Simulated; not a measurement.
# CuAs3: structure types compared, part 3 of 3

Aim: relax 2 candidate structures of CuAs3 by the same steps and rank them by energy.

DFT PBE, scalar-relativistic, plane waves, PAW. Earlier steps stand in the parts before.

### 8 Full relaxation (candidate B)

input.yaml

```yaml
crystal:
  lattice:
    - [7.5041219761, 0.0, 0.0]
    - [-3.752060988, 6.4987602644, 0.0]
    - [0.0, 0.0, 3.9332386705]
  atoms:
    - { symbol: Cu, position: [0.3333333333, 0.6666666667, 0.25] }
    - { symbol: Cu, position: [0.6666666667, 0.3333333333, 0.75] }
    - { symbol: As, position: [0.7806965121, 0.5613930241, 0.25] }
    - { symbol: As, position: [0.2193034879, 0.7806965121, 0.75] }
    - { symbol: As, position: [0.4386069759, 0.2193034879, 0.25] }
    - { symbol: As, position: [0.2193034879, 0.4386069759, 0.75] }
    - { symbol: As, position: [0.7806965121, 0.2193034879, 0.25] }
    - { symbol: As, position: [0.5613930241, 0.7806965121, 0.75] }
basis:
  ecutwfc: 420
kpoints:
  mp_grid: { grid: [6, 6, 10] }
hamiltonian:
  xc: pbe
scf:
  occupations: { method: gaussian, width: 0.1 }
output:
  forces: true
  stress: true
  eigenvalues: true
  write_density: true
  write_potential: true
  elf: true
  volumetric_format: npy
relax:
  adjacent_minimum: "off"
  f_tol: 0.01
  max_steps: 80
  cell: { stress_tol: 0.05 }
```

Started as:

```
> dft run input.yaml --threads 1 --pin off --max-ram 2560MiB --backend cpu --events-out ev --progress --plain --runs-dir out
```

The log of the run:

```text
Warning: RAYON_NUM_THREADS=1 ignored (pool sized by the plan → 1); use --threads N
[... 9 set-up lines as earlier in the session ...]
Crystal: 8 atoms, lattice volume = 191.814 Å³
Basis set: ecut = 420 eV, 3781 PW (Γ), exchange–correlation on 108×108×54 points (8 copies of the dense FFT grid, shifted against one another)
Bands: 77, of which v1, the nominal top of the filled ones, is band 64 counted from 1 (63 counted from 0)
[... 1 set-up line as earlier in the session ...]
Space group: P63/mmc (ITA 194), of the structure as read, at distance tolerance 5.8e-5 Å
k-points: 42 of 360
[... 8 set-up lines as earlier in the session ...]
SCF iter   1: F=—  HF=-42385.148866 eV  |F-HF|=—  |Δ(HF+E_count)|=         —  Δρ=3.44e-3  dr2=3.22e-2  ethr=1.77e-3  ⟨swp⟩=6.1  Hψ=11661  notcnv=0  defer=22
preconditioner: auto → LDOS  [metal: Δε(μ)=0.043 eV  Ē_g=8.491 eV  σ=0.100 eV  W_gap=0.23  n_scr=56 (ndim 8)  ℏωp=19.3 eV  f_vac=0.135  D(μ)=3.14/eV (n_scr^D=14)  β→1.0]
SCF iter   2: F=—  HF=-42385.154552 eV  |F-HF|=—  |Δ(HF+E_count)|=   5.69e-3  Δρ=2.67e-3  dr2=2.84e-2  ethr=2.51e-5  ⟨swp⟩=2.0  Hψ=6374  notcnv=0  defer=262
SCF iter   3: F=—  HF=-42385.146227 eV  |F-HF|=—  |Δ(HF+E_count)|=   8.32e-3  Δρ=1.05e-3  dr2=1.74e-3  ethr=2.22e-5  ⟨swp⟩=2.0  Hψ=4346  notcnv=0  defer=262
SCF iter   4: F=—  HF=-42385.146063 eV  |F-HF|=—  |Δ(HF+E_count)|=   1.64e-4  Δρ=7.01e-4  dr2=6.24e-4  ethr=1.36e-6  ⟨swp⟩=2.0  Hψ=5661  notcnv=0  defer=262
SCF iter   5: F=—  HF=-42385.145970 eV  |F-HF|=—  |Δ(HF+E_count)|=   9.37e-5  Δρ=1.88e-4  dr2=5.14e-5  ethr=4.87e-7  ⟨swp⟩=2.0  Hψ=3681  notcnv=0  defer=262
SCF iter   6: F=—  HF=-42385.146000 eV  |F-HF|=—  |Δ(HF+E_count)|=   3.07e-5  Δρ=8.92e-5  dr2=1.12e-5  ethr=4.01e-8  ⟨swp⟩=2.0  Hψ=3796  notcnv=0  defer=261
SCF iter   7: F=-42385.146000 eV  HF=-42385.146000 eV  |F-HF|=1.11e-8  |Δ(HF+E_count)|=   8.84e-7  Δρ=6.88e-6  dr2=6.98e-8  ethr=7.81e-11  ⟨swp⟩=12.0  Hψ=24153  notcnv=0
SCF 1 converged in 7 iterations: F = -42385.146000 eV  dr2 = 6.98e-8
relax step   1: F+E_penalty+E_count = -42385.14599954 eV  Δ(F+E_penalty+E_count) = +0.000e0 eV  max|allowed force component| = 9.539e-2 eV/Å  Δτ_max = 0.0000 Å  P = +0.145 GPa  Ω = 191.814 Å³  (7 SCF iters, dr2 threshold 1.00e-7 eV, accepted)
[... from here on, the SCF cycles and remarks between the steps are left out ...]
relax step   2: F+E_penalty+E_count = -42385.22839931 eV  Δ(F+E_penalty+E_count) = -8.240e-2 eV  max|allowed force component| = 1.344e-1 eV/Å  Δτ_max = 0.0584 Å  P = -0.161 GPa  Ω = 205.798 Å³  energy of the carried Pulay correction = -2.635e-3 eV  (7 SCF iters, dr2 threshold 8.00e-7 eV, accepted)
relax step   3: F+E_penalty+E_count = -42385.25288783 eV  Δ(F+E_penalty+E_count) = -2.449e-2 eV  max|allowed force component| = 4.943e-1 eV/Å  Δτ_max = 0.0929 Å  P = +1.607 GPa  Ω = 223.353 Å³  energy of the carried Pulay correction = -5.693e-3 eV  (8 SCF iters, dr2 threshold 8.00e-7 eV, accepted)
relax step   4: F+E_penalty+E_count = -42385.28752432 eV  Δ(F+E_penalty+E_count) = -3.464e-2 eV  max|allowed force component| = 3.019e-2 eV/Å  Δτ_max = 0.0113 Å  P = -0.013 GPa  Ω = 226.785 Å³  energy of the carried Pulay correction = -6.261e-3 eV  (6 SCF iters, dr2 threshold 8.00e-7 eV, accepted)
relax step   5: F+E_penalty+E_count = -42385.28791469 eV  Δ(F+E_penalty+E_count) = -3.904e-4 eV  max|allowed force component| = 2.542e-3 eV/Å  Δτ_max = 0.0126 Å  P = -0.023 GPa  Ω = 230.325 Å³  energy of the carried Pulay correction = -6.837e-3 eV  (7 SCF iters, dr2 threshold 5.70e-8 eV, accepted)
relax step   6: F+E_penalty+E_count = -42385.28813002 eV  Δ(F+E_penalty+E_count) = -2.153e-4 eV  max|allowed force component| = 8.320e-4 eV/Å  Δτ_max = 0.0028 Å  P = -0.000 GPa  Ω = 229.458 Å³  energy of the carried Pulay correction = -6.697e-3 eV  (8 SCF iters, accepted)
relax step   7: F+E_penalty+E_count = -42385.31778999 eV  Δ(F+E_penalty+E_count) = -2.966e-2 eV  max|allowed force component| = 5.599e-3 eV/Å  Δτ_max = 0.0000 Å  P = +0.260 GPa  Ω = 229.458 Å³  stress off target by 3.66e-1 GPa  SCF on the basis re-selected at this cell (its energy is not comparable with the rows above)  (9 SCF iters)
relax step   8: F+E_penalty+E_count = -42385.33544355 eV  Δ(F+E_penalty+E_count) = -1.765e-2 eV  max|allowed force component| = 1.018e-2 eV/Å  Δτ_max = 0.0269 Å  P = +0.158 GPa  Ω = 238.518 Å³  energy of the carried Pulay correction = -1.361e-3 eV  (7 SCF iters, dr2 threshold 3.34e-7 eV, accepted)
relax step   9: F+E_penalty+E_count = -42385.34524602 eV  Δ(F+E_penalty+E_count) = -9.802e-3 eV  max|allowed force component| = 1.434e-1 eV/Å  Δτ_max = 0.0609 Å  P = +0.337 GPa  Ω = 259.238 Å³  energy of the carried Pulay correction = -4.260e-3 eV  (9 SCF iters, dr2 threshold 1.53e-7 eV, accepted)
relax step  10: F+E_penalty+E_count = -42385.34887980 eV  Δ(F+E_penalty+E_count) = -3.634e-3 eV  max|allowed force component| = 1.857e-2 eV/Å  Δτ_max = 0.0137 Å  P = -0.042 GPa  Ω = 256.272 Å³  energy of the carried Pulay correction = -3.868e-3 eV  (7 SCF iters, dr2 threshold 8.00e-7 eV, accepted)
relax step  11: F+E_penalty+E_count = -42385.34889890 eV  Δ(F+E_penalty+E_count) = -1.909e-5 eV  max|allowed force component| = 7.353e-3 eV/Å  Δτ_max = 0.0013 Å  P = +0.014 GPa  Ω = 256.407 Å³  energy of the carried Pulay correction = -3.888e-3 eV  (6 SCF iters, dr2 threshold 2.16e-8 eV, accepted)
relax step  12: F+E_penalty+E_count = -42385.35529751 eV  Δ(F+E_penalty+E_count) = -6.399e-3 eV  max|allowed force component| = 5.592e-3 eV/Å  Δτ_max = 0.0000 Å  P = +0.050 GPa  Ω = 256.407 Å³  stress off target by 7.20e-2 GPa  SCF on the basis re-selected at this cell (its energy is not comparable with the rows above)  (10 SCF iters)
relax step  13: F+E_penalty+E_count = -42385.35568002 eV  Δ(F+E_penalty+E_count) = -3.825e-4 eV  max|allowed force component| = 2.097e-3 eV/Å  Δτ_max = 0.0079 Å  P = +0.029 GPa  Ω = 259.637 Å³  energy of the carried Pulay correction = -4.591e-4 eV  (8 SCF iters, dr2 threshold 1.29e-8 eV, accepted)
relax step  14: F+E_penalty+E_count = -42385.35549021 eV  Δ(F+E_penalty+E_count) = +1.898e-4 eV  max|allowed force component| = 2.679e-3 eV/Å  Δτ_max = 0.0073 Å  P = +0.010 GPa  Ω = 262.631 Å³  energy of the carried Pulay correction = -9.163e-4 eV  (10 SCF iters, accepted)
relax step  15: F+E_penalty+E_count = -42385.35634811 eV  Δ(F+E_penalty+E_count) = -8.579e-4 eV  max|allowed force component| = 2.540e-3 eV/Å  Δτ_max = 0.0000 Å  P = +0.006 GPa  Ω = 262.631 Å³  stress off target by 7.24e-3 GPa  SCF on the basis re-selected at this cell (its energy is not comparable with the rows above)  (9 SCF iters)
basis re-selected at this cell: Δ(F+E_penalty+E_count) = -8.579e-4 eV, ΔP = -0.003 GPa vs the last step (what re-selecting the basis moved, of the pressure what is left beyond the Pulay correction that the steps carried, after the strain that the cell walked since its last selection, with what the two solves' SCF thresholds leave and, on support functions, any second-order correction that the steps lacked; it is no measure of the basis error at this ecutwfc). This SCF's stress stands 7.24e-3 GPa from its target on what of the cell is left free (relax.cell.stress_tol is 5.00e-2 GPa) and its largest allowed force component is 2.54e-3 eV/Å (relax.f_tol is 1.00e-2 eV/Å): within both
WARN: The output density's exchange-correlation potential varies sharply where the density is thin. Do not read a vacuum level from v_tot or v_xc, or from such a field of the output density. On a cell that repeats whose density bears no net charge and no dipole along the vacuum's axis use v_es (v_loc + v_h of the components); under efield.dipole_correction with no amplitude use v_es + v_field, which holds any external_charges[].barrier, or the levels of the report's work_function block, which leave it out; under a non-zero efield.amplitude the vacuum is tilted and has no level; on a cell that repeats and bears such a dipole with no correction it is tilted too, and efield.dipole_correction with no amplitude gives each side of its ramp a level where efield: is served; in a cell that repeats whose density bears a net charge (total_charge, or a fill off its count) it is curved and has none; of a slab under crystal.periodic whose density bears no net charge use v_es, which has a level on each side, short of where the two are joined; of another it falls or rises all the way out and has none; of a slab beside external_charges read slab_vacuum_level instead, which it has where they leave it neutral. The grid or the basis barely resolves most such structure, and the values can differ between equally converged runs; as a rule a tighter scf.convergence.dr2_threshold does not remove it. Where the density itself ripples (under the LDA too) a higher basis.ecutwfc lessens it. The files hold the spikes' plane waves up to the density's cutoff. Files: v_tot_of_output_density and the like, and their columns of v_z.tsv (output.write_potential); v_xc_of_output_density and the like, and their columns of v_comp_z.tsv (output.write_potential_components). Measured: with its Gaussian average of σ = 0.25 Å subtracted twice, the exchange-correlation potential is over 0.1 eV at 1185 of the grid points where the equally averaged density (valence and model cores) is under 1e-3 e/Å³, and 0.969 eV at the most among them, at an averaged density of 4.5e-4 e/Å³. The input density's (outcome.potential() and, of a run that writes arrays, v_tot and v_xc) is over 0.1 eV, so measured, at 1191 points of its own thin density, 0.967 eV at the most. See output.write_potential in the manual, Limitations
SCF converged after 9 iterations
Free energy (F): -42385.356348 eV
Harris-Foulkes:  -42385.356348 eV  (|F-HF|=7.28e-11)
Internal energy: -42385.356077 eV  (E = F + TS)
E sigma→0 (E₀):  -42385.356213 eV
Entropy (-TS):   -0.000271 eV (-0.034 meV/atom)
Fermi energy:    4.723128 eV
--- Per-component energies (eV) ---
  E_band       = -3101.607414
  E_kinetic    = 1208.540748
  E_local      = -33779.107544  (includes V_loc(G=0)·N_el)
  E_nonlocal   = -3245.844472
  E_hartree    = 16458.821735
  E_xc         = -650.153618
  E_vxc        = -700.153737  (∫ρ·V_xc dr)
  E_paw        = -14331.692352  (= ΣΔE_a)
  E_vpaw       = 497.313573  (= ΣTr[D̂ρ^β])
  E_aug_tail   = 0.000529  (compensation charges beyond the density's cutoff)
  E_ewald      = -8045.921104
  E_smearing   = -0.000271  (= −TS)
  E_closure    = 0.000000  (closes the sum)
  Σ components = -42385.356348   (vs F -42385.356348, Δ=0.00e0)
--- Forces (eV/Å), atoms counted from 1 ---
  atom   1  Cu     0.00000000     0.00000000     0.00000000
  atom   2  Cu    -0.00000000    -0.00000000     0.00000000
  atom   3  As     0.00000000     0.00254012     0.00000000
  atom   4  As    -0.00219981     0.00127006     0.00000000
  atom   5  As    -0.00219981    -0.00127006     0.00000000
  atom   6  As    -0.00000000    -0.00254012     0.00000000
  atom   7  As     0.00219981    -0.00127006     0.00000000
  atom   8  As     0.00219981     0.00127006     0.00000000
  max |Σ_I F_I| component: 0.00e0 eV/Å
--- Stress (GPa, compression-positive) ---
        0.007243       0.000000       0.000000
       -0.000000       0.007243       0.000000
        0.000000       0.000000       0.004983
  P = ⅓ Tr σ = 0.0065 GPa (0.065 kbar)
--- Band table (eV; the first three rows and the last of 42) ---
  k-point 0: bands = ["-108.6673", "-108.6673", "-66.2596", "-66.2596", "-65.9273", "-65.9273", "-65.9273", "-65.9273", "-31.1320", "-31.1318", "-31.1078", "-31.1078", "-31.1076", "-31.1076", "-31.0830", "-31.0828", "-31.0497", "-31.0497", "-31.0495", "-31.0495", "-31.0394", "-31.0394", "-31.0393", "-31.0393", "-31.0335", "-31.0335", "-31.0179", "-31.0179", "-31.0176", "-31.0176", "-31.0087", "-31.0087", "-31.0086", "-31.0086", "-31.0072", "-31.0068", "-31.0062", "-31.0057", "-9.1976", "-9.0214", "-4.9640", "-4.9640", "-4.9579", "-4.9579", "-0.4724", "0.2112", "0.4743", "0.4743", "0.4822", "0.4822", "0.9309", "0.9309", "1.1356", "1.1356", "2.0630", "2.2036", "2.2991", "2.6056", "2.6056", "2.7189", "2.7757", "2.7757", "5.6173", "6.5153", "6.5153", "6.6472", "6.6472", "6.7727", "6.7727", "7.1334", "7.2880", "7.7125", "7.7125", "8.1823", "8.7290", "10.5351", "10.5351"]
[... 3 lines left out ...]
--- Relaxed structure (12 steps of the walk, 12 accepted, 3 SCFs on fresh bases) ---
  F+E_penalty+E_count = -42385.35634811 eV   max|allowed force component| = 2.540e-3 eV/Å   (the final SCF, on the basis selected at the relaxed cell)
  cell:  # Å, volume = 262.6311 Å³
    - [8.841357973353446, -3.4011506404300665e-11, 0.0]
    - [-4.420678986647268, 7.65684060889319, 0.0]
    - [0.0, 0.0, 3.8795156306066585]
  atoms:
    - { symbol: Cu, position: [0.3333333333333334, 0.6666666666666669, 0.25000000000000006] }
    - { symbol: Cu, position: [0.666666666666667, 0.33333333333333337, 0.7500000000000002] }
    - { symbol: As, position: [0.7622044346079904, 0.5244088692159807, 0.25000000000000006] }
    - { symbol: As, position: [0.23779556539200974, 0.7622044346079905, 0.7500000000000002] }
    - { symbol: As, position: [0.4755911307840194, 0.2377955653920097, 0.25000000000000006] }
    - { symbol: As, position: [0.23779556539200972, 0.4755911307840193, 0.7500000000000002] }
    - { symbol: As, position: [0.7622044346079904, 0.2377955653920097, 0.25000000000000006] }
    - { symbol: As, position: [0.5244088692159808, 0.7622044346079905, 0.7500000000000002] }
```

Run time: 21 min. Hardware: 1 thread of Intel Xeon Platinum 8259CL at 2.50GHz (Skylake/Cascade Lake), shared host; peak memory 0.95 GiB.

The steps of the relaxation:

| step | energy from step 1 (eV/cell) | largest force component (eV/Å) | pressure (GPa) | volume (Å³) |
| --- | --- | --- | --- | --- |
| 1 | 0.0000 | 0.0954 | 0.15 | 191.81 |
| 2 | -0.0824 | 0.1344 | -0.16 | 205.80 |
| 3 | -0.1069 | 0.4943 | 1.61 | 223.35 |
| 4 | -0.1415 | 0.0302 | -0.01 | 226.79 |
| 5 | -0.1419 | 0.0025 | -0.02 | 230.32 |
| 6 | -0.1421 | 0.0008 | 0.00 | 229.46 |
| 7 | -0.1718 | 0.0056 | 0.26 | 229.46 |
| 8 | -0.1894 | 0.0102 | 0.16 | 238.52 |
| 9 | -0.1992 | 0.1434 | 0.34 | 259.24 |
| 10 | -0.2029 | 0.0186 | -0.04 | 256.27 |
| 11 | -0.2029 | 0.0074 | 0.01 | 256.41 |
| 12 | -0.2093 | 0.0056 | 0.05 | 256.41 |
| 13 | -0.2097 | 0.0021 | 0.03 | 259.64 |
| 14 | -0.2095 | 0.0027 | 0.01 | 262.63 |
| 15 | -0.2103 | 0.0025 | 0.01 | 262.63 |

Step 1 is the start. Steps 7, 12, 15 each repeat the geometry before them on a plane-wave basis chosen anew, so the energy can jump there without any move.

|  | before | after | change |
| --- | --- | --- | --- |
| a (Å) | 7.504 | 8.841 | +17.8 % |
| b (Å) | 7.504 | 8.841 | +17.8 % |
| c (Å) | 3.933 | 3.880 | -1.4 % |
| volume (Å³/atom) | 23.98 | 32.83 | +36.9 % |
| shortest distance (Å) | 2.463 | 2.430 | -1.3 % |
| space group (0.01 Å) | P6_3/mmc | P6_3/mmc | same |

The end holds layers, chains or molecules that no bond joins, and this functional has no dispersion term, so the space between them comes out too large.

The run keeps the 24 symmetry operations of the start, so it could not have lowered the symmetry.

Density in a lattice plane of the grid's cell (edges 8.84 and 8.84 Å, at 0.250 of the third edge), which holds Cu and As.

Values in e/Å³, 12 rows by 12 columns:
```
 0.00  0.00  0.01  0.02  0.03  0.03  0.03  0.03  0.02  0.01  0.00  0.00
 0.00  0.01  0.02  0.05  0.09  0.13  0.09  0.05  0.02  0.01  0.00  0.00
 0.02  0.02  0.05  0.17  1.93  1.63  0.16  0.05  0.02  0.02  0.04  0.04
 0.03  0.03  0.09  1.93 70.00  1.93  0.09  0.03  0.03  0.16  0.34  0.16
 0.03  0.03  0.13  1.63  1.93  0.13  0.03  0.03  0.23  4.18  3.74  0.23
 0.02  0.03  0.09  0.16  0.09  0.03  0.02  0.12  1.11 24.17  1.49  0.12
 0.03  0.03  0.05  0.05  0.03  0.03  0.12  0.33  0.65  0.68  0.34  0.12
 0.03  0.02  0.02  0.02  0.03  0.23  1.11  0.65  0.33  0.65  1.11  0.23
 0.02  0.01  0.01  0.02  0.16  4.18 24.17  0.68  0.65 25.28  4.15  0.16
 0.00  0.00  0.00  0.04  0.34  3.74  1.49  0.34  1.11  4.15  0.37  0.04
 0.00  0.00  0.00  0.04  0.16  0.23  0.12  0.12  0.23  0.16  0.04  0.00
 0.00  0.00  0.00  0.02  0.03  0.03  0.02  0.03  0.03  0.02  0.00  0.00
```
Columns run along the first of these edges and rows up along the second, over one cell in 12 and 12 even steps from the bottom left corner. Atoms in the plane (fractional): Cu at (0.33, 0.67), As at (0.76, 0.52), As at (0.48, 0.24), As at (0.76, 0.24).

ELF in the same plane.

Values, 12 rows by 12 columns:
```
0.00 0.00 0.01 0.03 0.04 0.05 0.05 0.04 0.03 0.01 0.00 0.00
0.01 0.01 0.05 0.14 0.17 0.17 0.18 0.14 0.05 0.01 0.02 0.07
0.06 0.03 0.14 0.19 0.22 0.21 0.19 0.14 0.03 0.08 0.55 0.56
0.11 0.04 0.17 0.22 0.93 0.22 0.17 0.04 0.11 0.79 0.81 0.79
0.07 0.05 0.17 0.21 0.22 0.17 0.05 0.08 0.71 0.58 0.60 0.70
0.04 0.05 0.18 0.19 0.17 0.05 0.05 0.48 0.61 0.21 0.58 0.49
0.07 0.04 0.14 0.14 0.04 0.08 0.48 0.65 0.47 0.48 0.65 0.49
0.11 0.03 0.05 0.03 0.11 0.71 0.61 0.47 0.33 0.48 0.61 0.71
0.06 0.01 0.01 0.08 0.79 0.58 0.21 0.48 0.48 0.25 0.59 0.78
0.01 0.00 0.02 0.55 0.81 0.60 0.58 0.65 0.61 0.59 0.82 0.56
0.00 0.00 0.07 0.56 0.79 0.70 0.49 0.49 0.71 0.78 0.56 0.08
0.00 0.00 0.01 0.06 0.11 0.07 0.04 0.07 0.11 0.06 0.01 0.00
```
Columns run along the first of these edges and rows up along the second, over one cell in 12 and 12 even steps from the bottom left corner. Atoms in the plane (fractional): Cu at (0.33, 0.67), As at (0.76, 0.52), As at (0.48, 0.24), As at (0.76, 0.24).

Both are smooth fields of the valence electrons: close to the nuclei they are not physical.

Maxima of ELF outside the ion cores: 0.83 beside As, off the lines to its neighbours, 1.3 Å from As; 0.65 between the atoms, 1.3 Å from As.

### 9 Second relaxation (candidate B)

input.yaml

```yaml
crystal:
  lattice:
    - [8.8413579734, 0.0, 0.0]
    - [-4.4206789866, 7.6568406089, 0.0]
    - [0.0, 0.0, 3.8795156306]
  atoms:
    - { symbol: Cu, position: [0.3333333333, 0.6666666667, 0.25] }
    - { symbol: Cu, position: [0.6666666667, 0.3333333333, 0.75] }
    - { symbol: As, position: [0.7622044346, 0.5244088692, 0.25] }
    - { symbol: As, position: [0.2377955654, 0.7622044346, 0.75] }
    - { symbol: As, position: [0.4755911308, 0.2377955654, 0.25] }
    - { symbol: As, position: [0.2377955654, 0.4755911308, 0.75] }
    - { symbol: As, position: [0.7622044346, 0.2377955654, 0.25] }
    - { symbol: As, position: [0.5244088692, 0.7622044346, 0.75] }
basis:
  ecutwfc: 420
kpoints:
  mp_grid: { grid: [6, 6, 10] }
hamiltonian:
  xc: pbe
scf:
  occupations: { method: gaussian, width: 0.1 }
output:
  forces: true
  stress: true
  eigenvalues: true
relax:
  adjacent_minimum: "off"
  f_tol: 0.01
  max_steps: 80
  cell: { stress_tol: 0.05 }
```

Started as:

```
> dft run input.yaml --threads 1 --pin off --max-ram 2560MiB --backend cpu --events-out ev --progress --plain --runs-dir out
```

The log of the run:

```text
Warning: RAYON_NUM_THREADS=1 ignored (pool sized by the plan → 1); use --threads N
[... 9 set-up lines as earlier in the session ...]
Crystal: 8 atoms, lattice volume = 262.631 Å³
Basis set: ecut = 420 eV, 5167 PW (Γ), exchange–correlation on 120×120×54 points (8 copies of the dense FFT grid, shifted against one another)
Bands: 77, of which v1, the nominal top of the filled ones, is band 64 counted from 1 (63 counted from 0)
[... 1 set-up line as earlier in the session ...]
Space group: P63/mmc (ITA 194), of the structure as read, at distance tolerance 6.4e-5 Å
k-points: 42 of 360
[... 8 set-up lines as earlier in the session ...]
SCF iter   1: F=—  HF=-42385.370589 eV  |F-HF|=—  |Δ(HF+E_count)|=         —  Δρ=3.88e-3  dr2=5.96e-2  ethr=1.77e-3  ⟨swp⟩=5.9  Hψ=11799  notcnv=0  defer=81
preconditioner: auto → Resta (q_TF=auto, 2.420 Å⁻¹)  ε∞=4.9  [insulator: Δε(μ)=0.331 eV  Ē_g=8.322 eV  σ=0.100 eV  W_gap=0.98  n_scr=68 (ndim 8)  ℏωp=16.5 eV  f_vac=0.306  D(μ)=0.06/eV (n_scr^D=0)  ε∞_Penn≈4.9]
SCF iter   2: F=—  HF=-42385.360194 eV  |F-HF|=—  |Δ(HF+E_count)|=   1.04e-2  Δρ=2.06e-3  dr2=1.75e-2  ethr=4.66e-5  ⟨swp⟩=2.0  Hψ=4369  notcnv=0  defer=93
SCF iter   3: F=—  HF=-42385.356599 eV  |F-HF|=—  |Δ(HF+E_count)|=   3.59e-3  Δρ=7.27e-4  dr2=2.00e-3  ethr=1.37e-5  ⟨swp⟩=2.0  Hψ=4081  notcnv=0  defer=93
SCF iter   4: F=—  HF=-42385.356995 eV  |F-HF|=—  |Δ(HF+E_count)|=   3.96e-4  Δρ=1.50e-3  dr2=4.11e-3  ethr=1.56e-6  ⟨swp⟩=2.0  Hψ=5677  notcnv=0  defer=93  recentre
SCF iter   5: F=—  HF=-42385.356392 eV  |F-HF|=—  |Δ(HF+E_count)|=   6.03e-4  Δρ=5.92e-4  dr2=1.00e-3  ethr=1.56e-6  ⟨swp⟩=2.0  Hψ=5677  notcnv=0  defer=93
SCF iter   6: F=—  HF=-42385.356242 eV  |F-HF|=—  |Δ(HF+E_count)|=   1.50e-4  Δρ=1.01e-4  dr2=1.13e-4  ethr=7.82e-7  ⟨swp⟩=2.0  Hψ=3759  notcnv=0  defer=93
SCF iter   7: F=—  HF=-42385.356228 eV  |F-HF|=—  |Δ(HF+E_count)|=   1.46e-5  Δρ=5.83e-5  dr2=1.36e-5  ethr=8.84e-8  ⟨swp⟩=2.0  Hψ=3895  notcnv=0  defer=93
SCF iter   8: F=—  HF=-42385.356351 eV  |F-HF|=—  |Δ(HF+E_count)|=   1.23e-4  Δρ=3.29e-5  dr2=2.37e-6  ethr=1.06e-8  ⟨swp⟩=2.0  Hψ=4001  notcnv=0  defer=98
```

It took 95 s on 1 thread of Intel Xeon Platinum 8259CL at 2.50GHz (Skylake/Cascade Lake), shared host.

It was stopped at the time limit.

### 10 What came out

What follows sums up all 3 parts.

Formation energies count from the elements, computed with the same settings in runs not shown here.

```
candidate                                   start  space group at the end  atoms  volume (Å³/atom)  energy above the lowest (meV/atom)  gap on the mesh (eV)  formation energy (eV/atom)
        B  Ni3Sn (D0_19) type (P6_3/mmc, No. 194)                P6_3/mmc      8             32.83                                 0.0                  0.00                      +0.226
        A      Cu3Au (L1_2) type (Pm-3m, No. 221)                   Pm-3m      4             17.76                               249.8                  0.00                      +0.476
```

What this shows: The lowest is B, in P6_3/mmc; A follows 250 meV/atom higher. Other structures, not tried here, may lie lower. The lowest formation energy here, +0.23 eV/atom, is positive, so the elements lie lower than the structures tried; another structure of the compound can lie lower.
